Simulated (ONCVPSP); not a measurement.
# An ONCV potential for W, from input to tests

Aim: build the potential from the settings below, then test how well it stands in for the atom: other configurations, scattering, ghost states and the plane-wave cutoff that it needs.

The numbers are computed with ONCVPSP 4.0.1.1 (patched build) (LDA (Perdew-Wang 92), scalar-relativistic, spin-unpolarised reference atom).

### Step 1. The atom and the settings

Typed settings, in words:

* element: tungsten (W, Z = 74)
* type: optimised norm-conserving Vanderbilt (ONCV)
* frozen core: [Kr] 4d10 4f14
* valence charge: 14
* reference configuration: 5s2 5p6 5d4 6s1.75 (charge +0.25)
* partial waves: 5s+6s: rc 1.75 bohr, ncon 4, nbas 8, qcut 6.2 1/bohr, 3 projectors, debl 3 Ha; 5p: rc 1.15 bohr, ncon 4, nbas 8, qcut 8.3 1/bohr, 1 projector; 5d: rc 2.45 bohr, ncon 3, nbas 8, qcut 6 1/bohr, 3 projectors, debl 1 Ha
* local potential: polynomial inside 1.00 bohr (lpopt 5, dvloc0 0 Ha)
* core correction: Teter function fitted to the true core (icmod 2), fcfact 1.16

The nodes and maxima of the atom's own shells, from an earlier all-electron run, set the scale for the radii.

All-electron outer shells of the reference configuration (LDA (PZ), scalar-relativistic, ld1.x):

```json
{"shell": "5s", "level (eV)": "-81.07", "outermost node (bohr)": "0.53", "outermost maximum (bohr)": "0.96"}
{"shell": "5p", "level (eV)": "-45.16", "outermost node (bohr)": "0.57", "outermost maximum (bohr)": "1.09"}
{"shell": "4f", "level (eV)": "-35.24", "outermost node (bohr)": "–", "outermost maximum (bohr)": "0.43"}
{"shell": "6s", "level (eV)": "-7.48", "outermost node (bohr)": "1.28", "outermost maximum (bohr)": "2.61"}
{"shell": "5d", "level (eV)": "-6.41", "outermost node (bohr)": "0.63", "outermost maximum (bohr)": "1.50"}
{"shell": "6p", "level (eV)": "-2.76", "outermost node (bohr)": "1.53", "outermost maximum (bohr)": "3.61"}
```

### Step 2. The generation run

W.dat

```
# ATOM AND REFERENCE CONFIGURATION
# atsym  z   nc   nv     iexc    psfile
  W 74.00   10    4  -001012      upf
#
#   n    l    f
    1    0    2.00
    2    0    2.00
    2    1    6.00
    3    0    2.00
    3    1    6.00
    3    2   10.00
    4    0    2.00
    4    1    6.00
    4    2   10.00
    4    3   14.00
    5    0    2.00
    5    1    6.00
    5    2    4.00
    6    0    1.75
#
# PSEUDOPOTENTIAL AND OPTIMIZATION
# lmax
    2
#
#   l,   rc,      ep,       ncon, nbas, qcut
    0    1.75    0.00    4    8    6.20
    1    1.15    0.00    4    8    8.30
    2    2.45    0.00    3    8    6.00
#
# LOCAL POTENTIAL
# lloc, lpopt,  rc(5),   dvloc0
    4    5    1.00    0.00
#
# VANDERBILT-KLEINMAN-BYLANDER PROJECTORs
# l, nproj, debl
    0    3    3.00
    1    1    0.70
    2    3    1.00
#
# MODEL CORE CHARGE
# icmod, fcfact, rcfact
    2    1.16    0.65
#
# LOG DERIVATIVE ANALYSIS
# epsh1, epsh2, depsh
   -4.00    5.00    0.02
#
# OUTPUT GRID
# rlmax, drl
    6.00    0.01
#
# TEST CONFIGURATIONS
# ncnf
    4
# nvcnf
#   n    l    f
    4
    5    0    2.00
    5    1    6.00
    5    2    4.00
    6    0    2.00
#
    4
    5    0    2.00
    5    1    6.00
    5    2    4.00
    6    0    1.00
#
    4
    5    0    2.00
    5    1    6.00
    5    2    4.00
    6    0    0.00
#
    4
    5    0    1.00
    5    1    6.00
    5    2    4.00
    6    0    2.00
#
```

Started as:

```sh
oncvpsp.x < W.dat > W.out
```

What the program wrote to W.out (without the consistency checks and plot data):

```text
ONCVPSP  (Optimized Norm-Conservinng Vanderbilt PSeudopotential)
scalar-relativistic version 4.0.1.1, modified

#   n    l    f        energy (Ha)
    1    0    2.00    -2.5519280E+03
    2    0    2.00    -4.4055442E+02
    2    1    6.00    -3.8542690E+02
    3    0    2.00    -1.0149418E+02
    3    1    6.00    -8.5172197E+01
    3    2   10.00    -6.6370138E+01
    4    0    2.00    -2.0964804E+01
    4    1    6.00    -1.5608770E+01
    4    2   10.00    -8.8208740E+00
    4    3   14.00    -1.2948896E+00
    5    0    2.00    -2.9794182E+00
    5    1    6.00    -1.6598519E+00
    5    2    4.00    -2.3552830E-01
    6    0    1.75    -2.7467292E-01

Reference configufation results
  iterations    27
  all-electron total energy (Ha)   -1.61330344D+04

Begin loop to  construct optimized pseudo wave functions
and semi-local pseudopoentials for all angular momenta

   Wellstate for l =  0  n =  8
     eigenvalue =   2.7253
     asymptotic potential =   3.2253
     half-point radius =  3.7201

Calculating optimized projector #   1

 for l=   0

    Fraction of norm inside rc  0.957929
    Optimizing pswf for qcut=   6.21 a_B^-1,  ecut=  19.29 Ha
    Residual kinetic energy error=  5.10D-05 Ha

    Energy error per electron        Cutoff
         Ha          eV             Ha
         0.01000     0.27211       10.95
         0.00100     0.02721       15.22
         0.00010     0.00272       18.42
         0.00001     0.00027       51.91

Calculating optimized projector #   2

 for l=   0

    Fraction of norm inside rc  0.072490
    Optimizing pswf for qcut=   6.21 a_B^-1,  ecut=  19.29 Ha
    Residual kinetic energy error=  6.07D-05 Ha

    Energy error per electron        Cutoff
         Ha          eV             Ha
         0.01000     0.27211        8.21
         0.00100     0.02721       14.67
         0.00010     0.00272       18.66
         0.00001     0.00027       42.98

Calculating optimized projector #   3

 for l=   0

    Fraction of norm inside rc  0.096279
    Optimizing pswf for qcut=   6.21 a_B^-1,  ecut=  19.29 Ha
    Residual kinetic energy error=  5.48D-04 Ha

    Energy error per electron        Cutoff
         Ha          eV             Ha
         0.01000     0.27211       13.20
         0.00100     0.02721       18.24
         0.00010     0.00272       29.65
         0.00001     0.00027       54.98

Calculating optimized projector #   1

 for l=   1

    Fraction of norm inside rc  0.446191
    Optimizing pswf for qcut=   8.31 a_B^-1,  ecut=  34.57 Ha
    Residual kinetic energy error=  4.35D-04 Ha

    Energy error per electron        Cutoff
         Ha          eV             Ha
         0.01000     0.27211       24.95
         0.00100     0.02721       32.13
         0.00010     0.00272       60.07
         0.00001     0.00027      139.10

   Wellstate for l =  2  n =  7
     eigenvalue =   0.7645
     asymptotic potential =   1.2645
     half-point radius =  6.5658

   Wellstate for l =  2  n =  7
     eigenvalue =   1.7645
     asymptotic potential =   2.2645
     half-point radius =  4.2260

Calculating optimized projector #   1

 for l=   2

    Fraction of norm inside rc  0.735309
    Optimizing pswf for qcut=   6.00 a_B^-1,  ecut=  17.99 Ha
    Residual kinetic energy error=  4.56D-07 Ha

    Energy error per electron        Cutoff
         Ha          eV             Ha
         0.01000     0.27211        9.36
         0.00100     0.02721       12.10
         0.00010     0.00272       14.18
         0.00001     0.00027       15.91

Calculating optimized projector #   2

 for l=   2

    Fraction of norm inside rc  0.099539
    Optimizing pswf for qcut=   6.00 a_B^-1,  ecut=  17.99 Ha
    Residual kinetic energy error=  7.72D-07 Ha

    Energy error per electron        Cutoff
         Ha          eV             Ha
         0.01000     0.27211        8.79
         0.00100     0.02721       11.88
         0.00010     0.00272       14.25
         0.00001     0.00027       16.11

Calculating optimized projector #   3

 for l=   2

    Fraction of norm inside rc  0.212251
    Optimizing pswf for qcut=   6.00 a_B^-1,  ecut=  17.99 Ha
    Residual kinetic energy error=  4.37D-06 Ha

    Energy error per electron        Cutoff
         Ha          eV             Ha
         0.01000     0.27211       10.83
         0.00100     0.02721       13.49
         0.00010     0.00272       15.62
         0.00001     0.00027       17.34

Construct Vanderbilt / Kleinmman-Bylander projectors

B matrix Hermiticity error, ll=   0
   1   2    3.7292E-04
   1   3    8.0178E-04
   2   3   -1.6392E-04

  Orthonormal projector coefficients  2.1578E+01  5.4920E+00  9.3225E-01

B matrix Hermiticity error, ll=   2
   1   2   -6.8719E-05
   1   3   -1.6474E-04
   2   3   -5.5473E-05

  Orthonormal projector coefficients  5.6093E+00 -2.0405E+00 -2.0583E-01

Model core correction analysis
  based on d2Exc/dn_idn_j

d2excae - all-electron derivatives

   -2.558269D-02   -2.270570D-02   -1.060570D-02   -2.013632D-03
   -2.270570D-02   -2.278052D-02   -1.381541D-02   -3.352709D-03
   -1.060572D-02   -1.381539D-02   -1.696314D-02   -1.299150D-02
   -2.013618D-03   -3.352568D-03   -1.298937D-02   -2.296327D-02

d2excps - pseudofunction derivatives with no core correction

   -5.151302D-02   -3.379089D-02   -1.316188D-02   -4.340133D-03
   -3.379224D-02   -3.281036D-02   -1.697929D-02   -4.103248D-03
   -1.316231D-02   -1.697947D-02   -1.872266D-02   -1.333583D-02
   -4.341078D-03   -4.103151D-03   -1.333371D-02   -2.328068D-02

rms 2nd derivative error    8.167215E-03

amplitude prefactor, scale prefactor
   20.8912    1.0739

d2excps - pseudofunction derivatives with core correction

   -2.337403D-02   -2.211362D-02   -1.052401D-02   -1.954380D-03
   -2.211347D-02   -2.502570D-02   -1.499949D-02   -3.307863D-03
   -1.052398D-02   -1.499949D-02   -1.816377D-02   -1.317441D-02
   -1.954356D-03   -3.307720D-03   -1.317230D-02   -2.306304D-02

rms 2nd derivative error    9.671866E-04

Pseudoatom total energy  -68.511350

Diagnostic tests using Vanderbilt-Kleinman-Bylander pseudopotentials
  1 or more projectors used as specified by nproj input data

   l    rcore       rmatch      e in        delta e   norm test  slope test

   0   1.7535983   1.8068413  -2.9794182   0.0000026   1.0002281   1.0002160
   0   1.7535983   1.8068413  -0.2746729   0.0000037   1.0000405   1.0000345
   0   1.7535983   1.8068413   2.7253271   0.0000427   1.0003704   1.0003704

   1   1.1536431   1.1886702  -1.6598519  -0.0000220   1.0000010   1.0000693

   2   2.4514161   2.5258464  -0.2355283  -0.0000089   1.0000586   1.0000345
   2   2.4514161   2.5258464   0.7644717   0.0000006   1.0001980   1.0001980
   2   2.4514161   2.5258464   1.7644717   0.0000090   1.0001744   1.0001744

 Testing for bound ghosts
   n   l    E NL Schr. Eq   E Basis Diag.   E Cutoff

   1   0       -2.979416       -2.979415    114.18
   2   0       -0.274669       -0.237166    114.18

   2   1       -1.659874       -1.656922    166.20

   3   2       -0.235537       -0.235064     73.79

 Testing for highly-localized positive-energy ghosts
       l    <radius>/rc     E Basis Diag.   E Cutoff

       0        0.180240        5.279453    114.18  WARNING - GHOST(+)

       2        0.927048        5.968612     73.79  WARNING - GHOST(+)

Test configuration 0

   n   l     f        eae           eps        diff
   1   0  2.0000-2551.92798334
   2   0  2.0000 -440.55442485
   2   1  6.0000 -385.42689635
   3   0  2.0000 -101.49417539
   3   1  6.0000  -85.17219716
   3   2 10.0000  -66.37013846
   4   0  2.0000  -20.96480434
   4   1  6.0000  -15.60876951
   4   2 10.0000   -8.82087404
   4   3 14.0000   -1.29488956
   5   0  2.0000   -2.97941823   -2.97941561    2.61D-06
   5   1  6.0000   -1.65985189   -1.65987385   -2.20D-05
   5   2  4.0000   -0.23552830   -0.23553720   -8.91D-06
   6   0  1.7500   -0.27467292   -0.27466920    3.72D-06

    Total energies and differences
      AE_ref= -1.61330344D+04  AE_tst= -1.61330344D+04  dif=  0.00D+00
      PS_ref= -6.85113498D+01  PS_tst= -6.85113498D+01  dif=  0.00D+00
      PSP excitation error=  0.00D+00

Test configuration 1

   n   l     f        eae           eps        diff
   1   0  2.0000-2551.86243203
   2   0  2.0000 -440.48929288
   2   1  6.0000 -385.36174998
   3   0  2.0000 -101.42896722
   3   1  6.0000  -85.10698897
   3   2 10.0000  -66.30496575
   4   0  2.0000  -20.89957174
   4   1  6.0000  -15.54354244
   4   2 10.0000   -8.75566686
   4   3 14.0000   -1.22968332
   5   0  2.0000   -2.91415101   -2.91374220    4.09D-04
   5   1  6.0000   -1.59440194   -1.59433179    7.02D-05
   5   2  4.0000   -0.17195933   -0.17196719   -7.85D-06
   6   0  2.0000   -0.21693672   -0.21693022    6.49D-06

    Total energies and differences
      AE_ref= -1.61330344D+04  AE_tst= -1.61330958D+04  dif= -6.14D-02
      PS_ref= -6.85113498D+01  PS_tst= -6.85727575D+01  dif= -6.14D-02
      PSP excitation error=  2.10D-05

Test configuration 2

   n   l     f        eae           eps        diff
   1   0  2.0000-2552.14244452
   2   0  2.0000 -440.76739100
   2   1  6.0000 -385.63991795
   3   0  2.0000 -101.70726924
   3   1  6.0000  -85.38529202
   3   2 10.0000  -66.58312830
   4   0  2.0000  -21.17796169
   4   1  6.0000  -15.82191042
   4   2 10.0000   -9.03394633
   4   3 14.0000   -1.50789877
   5   0  2.0000   -3.19235190   -3.19396168   -1.61D-03
   5   1  6.0000   -1.87300341   -1.87344070   -4.37D-04
   5   2  4.0000   -0.44082075   -0.44085036   -2.96D-05
   6   0  1.0000   -0.45856944   -0.45860946   -4.00D-05

    Total energies and differences
      AE_ref= -1.61330344D+04  AE_tst= -1.61327604D+04  dif=  2.74D-01
      PS_ref= -6.85113498D+01  PS_tst= -6.82372852D+01  dif=  2.74D-01
      PSP excitation error= -1.03D-04

Test configuration 3

   n   l     f        eae           eps        diff
   1   0  2.0000-2552.46365723
   2   0  2.0000 -441.08599442
   2   1  6.0000 -385.95862691
   3   0  2.0000 -102.02578329
   3   1  6.0000  -85.70380993
   3   2 10.0000  -66.90150957
   4   0  2.0000  -21.49653297
   4   1  6.0000  -16.14046013
   4   2 10.0000   -9.35238171
   4   3 14.0000   -1.82609655
   5   0  2.0000   -3.50978930   -3.51459545   -4.81D-03
   5   1  6.0000   -2.18986553   -2.19124844   -1.38D-03
   5   2  4.0000   -0.74222097   -0.74234887   -1.28D-04

    Total energies and differences
      AE_ref= -1.61330344D+04  AE_tst= -1.61321718D+04  dif=  8.63D-01
      PS_ref= -6.85113498D+01  PS_tst= -6.76483184D+01  dif=  8.63D-01
      PSP excitation error= -4.02D-04

Test configuration 4

   n   l     f        eae           eps        diff
   1   0  2.0000-2552.43296575
   2   0  2.0000 -441.03926071
   2   1  6.0000 -385.91295009
   3   0  2.0000 -101.96865593
   3   1  6.0000  -85.64682364
   3   2 10.0000  -66.84504848
   4   0  2.0000  -21.44162253
   4   1  6.0000  -16.08596457
   4   2 10.0000   -9.29723536
   4   3 14.0000   -1.76271738
   5   0  1.0000   -3.40413037   -3.44379031   -3.97D-02
   5   1  6.0000   -2.05761970   -2.07045895   -1.28D-02
   5   2  4.0000   -0.55266374   -0.55215745    5.06D-04
   6   0  2.0000   -0.50472106   -0.50719946   -2.48D-03

    Total energies and differences
      AE_ref= -1.61330344D+04  AE_tst= -1.61299463D+04  dif=  3.09D+00
      PS_ref= -6.85113498D+01  PS_tst= -6.54018910D+01  dif=  3.11D+00
      PSP excitation error= -2.14D-02
```

Wall time 7 s (1 thread of Neoverse-N1, shared host).

Partial waves on a coarse radial grid (AE all-electron, PS pseudo):

```csv
r (bohr),5p AE,5p PS
0.123,0.3200,0.0105
0.245,-0.0973,0.0495
0.368,-0.5396,0.1378
0.490,-0.3123,0.2879
0.613,0.1644,0.4889
0.735,0.5868,0.7037
0.858,0.8680,0.8920
0.980,1.0070,1.0089
1.103,1.0405,1.0406
1.225,1.0043,1.0042
1.348,0.9269,0.9269
1.470,0.8307,0.8307
1.593,0.7278,0.7278
1.715,0.6283,0.6283
1.838,0.5352,0.5352
1.960,0.4522,0.4522
2.083,0.3788,0.3788
2.205,0.3159,0.3159
2.328,0.2618,0.2618
2.450,0.2165,0.2165
2.573,0.1781,0.1781
2.695,0.1464,0.1464
2.818,0.1199,0.1199
2.940,0.0981,0.0981
3.063,0.0800,0.0800
3.185,0.0653,0.0653
```

Densities times 4π (e/bohr³); a dash where the program caps the true core:

```csv
r (bohr),pseudo valence,true core,model core
0.123,4.455,–,202.1
0.368,5.281,–,139.2
0.613,8.178,121,64.15
0.858,10.32,19.04,18.39
1.103,8.223,3.642,2.745
1.348,4.746,0.8708,0.116
1.593,2.462,0.2403,0.002185
1.838,1.298,0.07229,0.001923
2.083,0.7376,0.02306,4.499e-05
2.328,0.4565,0.007687,0.0001343
2.573,0.3003,0.002653,1.665e-06
2.818,0.2041,0.0009427,1.74e-05
3.063,0.1408,0.0003431,0
```

### Step 3. The configuration tests of the same run

Energies count from the reference configuration 5s2 5p6 5d4 6s1.75; the error is all-electron less pseudo.

```tsv
valence configuration	charge	ΔE all-electron (eV)	error AE − PS (meV)
5s2 5p6 5d4 6s2	0	-1.670	+0.6
5s2 5p6 5d4 6s1	+1	7.455	-2.8
5s2 5p6 5d4 6s0	+2	23.473	-11
5s1 5p6 5d4 6s2	+1	84.030	-582
```

### Step 4. Does it scatter like the atom?

Taken from the files of the generation run. The phase is arctan(r·R′/R) of the radial function R, unwrapped, with energies in Ha. A pole is an energy at which the radial function vanishes at the test radius. The pseudo phase is shifted by a multiple of π to meet the all-electron one at the reference energy. Levels narrower than the energy grid can be missing from the poles. The last column is the largest difference on the grid between −0.5 and +0.5 Ha.

| channel | radius (bohr) | reference (Ha) | poles AE | poles PS | window around the reference with phases within 0.05 rad (Ha) | largest difference near zero (rad) |
| --- | --- | --- | --- | --- | --- | --- |
| s | 1.77 | -0.27 | -2.63 | -2.63 | the whole range | 0.000 |
| p | 1.17 | -1.66 | 4.24 | 2.16 | below 1.5 | 0.017 |
| d | 2.48 | -0.24 | 0.16, 3.86 | 0.16, 3.84 | the whole range | 0.000 |

Phases (rad) along the scan:

```csv
E (Ha),p AE,p PS,d AE,d PS
-3.98,0.447,0.412,1.399,1.399
-3.50,0.163,0.131,1.385,1.385
-3.02,-0.178,-0.198,1.366,1.366
-2.54,-0.508,-0.517,1.341,1.341
-2.06,-0.773,-0.775,1.303,1.303
-1.58,-0.966,-0.966,1.240,1.240
-1.10,-1.103,-1.105,1.101,1.101
-0.62,-1.203,-1.209,0.462,0.462
-0.14,-1.279,-1.289,-1.314,-1.314
0.34,-1.337,-1.355,-1.663,-1.663
0.82,-1.384,-1.411,-1.897,-1.897
1.30,-1.423,-1.463,-2.521,-2.521
1.78,-1.455,-1.518,-4.021,-4.021
2.26,-1.483,-1.589,-4.438,-4.438
2.74,-1.508,-1.724,-4.574,-4.574
3.22,-1.530,-2.442,-4.647,-4.647
3.70,-1.550,-4.261,-4.698,-4.699
4.18,-1.568,-4.490,-4.742,-4.745
4.66,-1.586,-4.568,-4.789,-4.798
```

### Step 5. Convergence and ghost test

Read off the output, the cutoffs (Ha) at which the residual kinetic energy of the hardest occupied pseudo-wave falls to 1 and 0.1 mHa per electron: 32 Ha and 60 Ha.

The program's own ghost test: no bound ghost flagged; GHOST(+) flagged for s at 143.7 eV, d at 162.4 eV.

Cutoff (Ha) at which the first wave of each channel reaches a given error (Ha per electron):

```csv
error,s,p,d
1.0e-02,11.0,24.9,9.4
3.2e-03,13.3,28.5,10.8
1.0e-03,15.2,32.1,12.1
3.2e-04,16.7,36.0,13.2
1.0e-04,18.4,60.1,14.2
3.2e-05,25.0,120.0,15.2
1.0e-05,51.9,139.1,15.9
```

### Step 6. Results

| quantity | value |
| --- | --- |
| cutoffs for 1 and 0.1 mHa per electron, occupied waves | 32 Ha and 60 Ha |
| bound ghosts | none found |
| GHOST(+) flags | s at 144 eV, d at 162 eV |
| largest test error (AE − PS) | -582 meV, for 5s1 5p6 5d4 6s2 |
| largest phase difference near zero energy, channels read | 0.017 rad |
| rms error of d²Exc/dn², without and with the model core | 8.17 and 0.97 mHa |

What this shows: By total energies transferability is poor: the largest error is 582 meV on 84.0 eV, for 5s1 5p6 5d4 6s2. That test lies far up in energy; among those under 40 eV, nearer to bonding, the largest error is 11 meV. It counts as of middling hardness, with 32 Ha needed at the looser tolerance. At the looser tolerance the 5p wave is the slowest; 5s needs 15 Ha. It is free of bound ghosts as far as tested. Near zero energy the phases of the channels with partial waves agree within 0.017 rad. The program also flags highly localised states, GHOST(+) (s, d). These are tests on the free atom; a crystal test is still owed.
